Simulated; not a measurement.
# Ga3I2: one candidate structure, part 2 of 2

Where does Ga3I2 go from the start given, anti-A-type sesquioxide type (P-3m1, No. 164)?

DFT PBE, scalar-relativistic, plane waves, PAW. The steps go on from the part before.

## 4. Full relaxation

File input.yaml:

```yaml
crystal:
  lattice:
    - [4.4558740653, 0.0, 0.0]
    - [-2.2279370326, 3.8589001366, 0.0]
    - [0.0, 0.0, 10.0864466007]
  atoms:
    - { symbol: Ga, position: [0.0, 0.0, 0.0] }
    - { symbol: Ga, position: [0.3333333333, 0.6666666667, 0.4790170462] }
    - { symbol: Ga, position: [0.6666666667, 0.3333333333, 0.5209829538] }
    - { symbol: I, position: [0.3333333333, 0.6666666667, 0.2018058818] }
    - { symbol: I, position: [0.6666666667, 0.3333333333, 0.7981941182] }
basis:
  ecutwfc: 420
kpoints:
  mp_grid: { grid: [12, 12, 4] }
hamiltonian:
  xc: pbe
scf:
  occupations: { method: gaussian, width: 0.1 }
output:
  forces: true
  stress: true
  eigenvalues: true
relax:
  adjacent_minimum: "off"
  f_tol: 0.01
  max_steps: 80
  cell: { stress_tol: 0.05 }
```

On the command line:

```bash
> dft run input.yaml --threads 1 --pin off --max-ram 2560MiB --backend cpu --events-out ev --progress --plain --runs-dir out
```

Output, shortened:

```text
Warning: RAYON_NUM_THREADS=1 ignored (pool sized by the plan → 1); use --threads N
[...]
Pseudopotentials: kind: paw
Pseudopotential: Ga, paw, valence charge 13, recommended cutoff 420 eV (normal), Ga.paw
Pseudopotential: I, paw, valence charge 17, recommended cutoff 420 eV (normal), I.paw
Functional definition: PBE
[...]
Crystal: 5 atoms, lattice volume = 173.434 Å³
Basis set: ecut = 420 eV, 3399 PW (Γ), exchange–correlation on 60×60×144 points (8 copies of the dense FFT grid, shifted against one another)
Bands: 44, of which v1, the nominal top of the filled ones, is band 37 counted from 1 (36 counted from 0)
Symmetry: 12 space group operations
Space group: P-3m1 (ITA 164), of the structure as read, at distance tolerance 5.6e-5 Å
k-points: 69 of 576
[...]
SCF iter   1: F=—  HF=-26375.946936 eV  |F-HF|=—  |Δ(HF+E_count)|=         —  Δρ=2.87e-3  dr2=9.54e-2  ethr=1.77e-3  ⟨swp⟩=8.0  Hψ=12546  notcnv=0
[...]
       -0.000000      -0.014977      -0.000000
       -0.000000      -0.000000      -0.031403
  P = ⅓ Tr σ = -0.0205 GPa (-0.205 kbar)
--- Band table (eV; the first three rows and the last of 69) ---
[...]
--- Relaxed structure (2 steps of the walk, 2 accepted, 1 SCFs on fresh bases) ---
  F+E_penalty+E_count = -26375.92345481 eV   max|allowed force component| = 9.507e-3 eV/Å   (the final SCF, on the basis selected at the relaxed cell)
  cell:  # Å, volume = 173.3854 Å³
    - [4.451814959030194, -2.884105482023114e-11, -3.0776921408695433e-34]
    - [-2.2259074794901195, 3.855384847482148, 1.538846070417504e-34]
    - [-6.9667537675890674e-34, 0.0, 10.102008008632305]
  atoms:
    - { symbol: Ga, position: [2.3888594094423712e-37, 4.6581527148180284e-35, 0.0] }
    - { symbol: Ga, position: [0.3333333333333332, 0.6666666666666665, 0.4782352414369811] }
    - { symbol: Ga, position: [0.6666666666666666, 0.3333333333333333, 0.5217647585630186] }
    - { symbol: I, position: [0.3333333333333332, 0.6666666666666665, 0.20114444967628384] }
    - { symbol: I, position: [0.6666666666666666, 0.3333333333333333, 0.7988555503237158] }
```

Run time: 2.1 min. Hardware: 1 thread of Arm Neoverse V1, shared host; peak memory 0.66 GiB.

Relaxation path:

| step | energy from step 1 (eV/cell) | largest force component (eV/Å) | pressure (GPa) | volume (Å³) |
| --- | --- | --- | --- | --- |
| 1 | 0.0000 | 0.0220 | -0.01 | 173.43 |
| 2 | -0.0002 | 0.0095 | -0.02 | 173.39 |
| 3 | -0.0002 | 0.0095 | -0.02 | 173.39 |

Step 1 is the start. Step 3 repeats the geometry before it on a plane-wave basis chosen anew for that cell, so its energy need not be comparable with the rows above.

|  | before | after | change |
| --- | --- | --- | --- |
| a (Å) | 4.456 | 4.452 | -0.1 % |
| b (Å) | 4.456 | 4.452 | -0.1 % |
| c (Å) | 10.086 | 10.102 | +0.2 % |
| volume (Å³/atom) | 34.69 | 34.68 | 0.0 % |
| shortest distance (Å) | 2.607 | 2.608 | 0.0 % |
| space group (0.01 Å) | P-3m1 | P-3m1 | same |

The run keeps the 12 symmetry operations of the start, so it could not have lowered the symmetry.

## 5. Changing settings: xc_grid 4, mp_grid.shift [0.5, 0.5, 0.5], occupations.method tetrahedron, width left out

File input.yaml:

```yaml
crystal:
  lattice:
    - [4.451814959, 0.0, 0.0]
    - [-2.2259074795, 3.8553848475, 0.0]
    - [0.0, 0.0, 10.1020080086]
  atoms:
    - { symbol: Ga, position: [0.0, 0.0, 0.0] }
    - { symbol: Ga, position: [0.3333333333, 0.6666666667, 0.4782352414] }
    - { symbol: Ga, position: [0.6666666667, 0.3333333333, 0.5217647586] }
    - { symbol: I, position: [0.3333333333, 0.6666666667, 0.2011444497] }
    - { symbol: I, position: [0.6666666667, 0.3333333333, 0.7988555503] }
basis:
  ecutwfc: 420
  xc_grid: 4
kpoints:
  mp_grid: { grid: [12, 12, 4], shift: [0.5, 0.5, 0.5] }
hamiltonian:
  xc: pbe
scf:
  occupations: { method: tetrahedron }
output:
  forces: true
  eigenvalues: true
  stress: true
```

On the command line:

```bash
> dft run input.yaml --threads 1 --pin off --max-ram 2560MiB --backend cpu --events-out ev --progress --plain --runs-dir out
```

Output, shortened:

```text
Warning: output.forces, output.stress, relax.cell or npt_langevin: where a Kohn–Sham band that disperses or a degenerate level is filled in part under the method tetrahedron, the forces or the stress that this run publishes need not agree with its energy (scf.occupations.method in the [...]
Warning: crystal.symmetry: narrowed to the stabiliser of the k-point mesh — unitary ops 12 → 4; excluded 8 operations that carry a point of the 12×12×4 mesh (shift [0.5, 0.5, 0.5]) off the mesh (the run samples exactly the mesh kpoints.mp_grid names, as under crystal.symmetry.detect: [...]
Warning: RAYON_NUM_THREADS=1 ignored (pool sized by the plan → 1); use --threads N
[...]
[... 4 set-up lines as earlier in the session ...]
[...]
Crystal: 5 atoms, lattice volume = 173.385 Å³
Basis set: ecut = 420 eV, 3399 PW (Γ), exchange–correlation on 120×120×288 points (64 copies of the dense FFT grid, shifted against one another)
Bands: 44, of which v1, the nominal top of the filled ones, is band 37 counted from 1 (36 counted from 0)
Symmetry: 4 space group operations
k-points: 156 of 576
[...]
SCF iter   1: F=—  HF=-26375.940792 eV  |F-HF|=—  |Δ(HF+E_count)|=         —  Δρ=2.88e-3  dr2=9.16e-2  ethr=1.77e-3  ⟨swp⟩=8.3  Hψ=28974  notcnv=0
[...]
SCF iter  11: F=-26375.917393 eV  HF=-26375.917393 eV  |F-HF|=5.28e-8  |Δ(HF+E_count)|=   3.87e-7  Δρ=3.42e-6  dr2=5.89e-8  ethr=1.37e-10  ⟨swp⟩=8.8  Hψ=27827  notcnv=0
[...]
SCF converged after 11 iterations
Stability not checked: this state was not tested for a lower state beside it, because cold or Methfessel-Paxton smearing, or corrected tetrahedra, fill the levels in a way that the test cannot read (fill_not_monotonic; see scf.lower_state_search)
Free energy (F): -26375.917393 eV
[...]
E sigma→0 (E₀):  -26375.917393 eV
Fermi energy:    5.145892 eV
[...]
--- Forces (eV/Å), atoms counted from 1 ---
  atom   1  Ga     0.00000000     0.00000000     0.00000000
  atom   2  Ga     0.00130527    -0.00075360     0.00760483
  atom   3  Ga    -0.00130527     0.00075360    -0.00760483
  atom   4  I      0.00003464    -0.00002000     0.00897273
  atom   5  I     -0.00003464     0.00002000    -0.00897273
[...]
--- Stress (GPa, compression-positive) ---
        0.025582      -0.005686      -0.001343
       -0.005686       0.019017       0.000775
       -0.001343       0.000775      -0.031101
  P = ⅓ Tr σ = 0.0045 GPa (0.045 kbar)
--- Band table (eV; the first three rows and the last of 156) ---
[...]
```

Run time: 1.7 min. Hardware: 1 thread of Arm Neoverse V1, shared host; peak memory 1.1 GiB.

| run | ending | energy change | pressure (GPa) | gap (eV) | force (eV/Å) | cycles | time |
| --- | --- | --- | --- | --- | --- | --- | --- |
| step 4 | converged | 0 | 0.0 | 0.00 | 0.01 | - | 2.1 min |
| variant | converged | +0.6 meV/atom (σ→0) | 0.0 | 0.00 | 0.01 | 11 | 1.7 min |

Changing the numerical grids, k-point mesh and smearing moves the energy by +0.6 meV/atom (σ→0 values). More than one kind of setting changed, and this run alone doesn't tell their shares apart.

## 6. Results

What follows sums up all 2 parts. Changes of volume or cell count from the first structure of part 1.

Formation energies count from the elements, computed with the same settings in runs not shown here.

| quantity | value |
| --- | --- |
| cell | a = 4.452 Å, b = 4.452 Å, c = 10.102 Å, α = 90.00°, β = 90.00°, γ = 120.00° |
| space group | P-3m1 (No. 164) |
| volume | 34.68 Å³/atom |
| gap on the mesh | none (metal) |
| formation energy from the elements | -0.209 eV/atom |

The space group stayed P-3m1, and from the first guess the volume went from 26.93 to 34.68 Å³/atom. With -0.21 eV/atom it lies under the elements, which doesn't yet make it stable against other compounds of them. The runs treat I without spin-orbit coupling. The final runs have no spin polarisation, so no magnetic state was tried and one may lie lower.
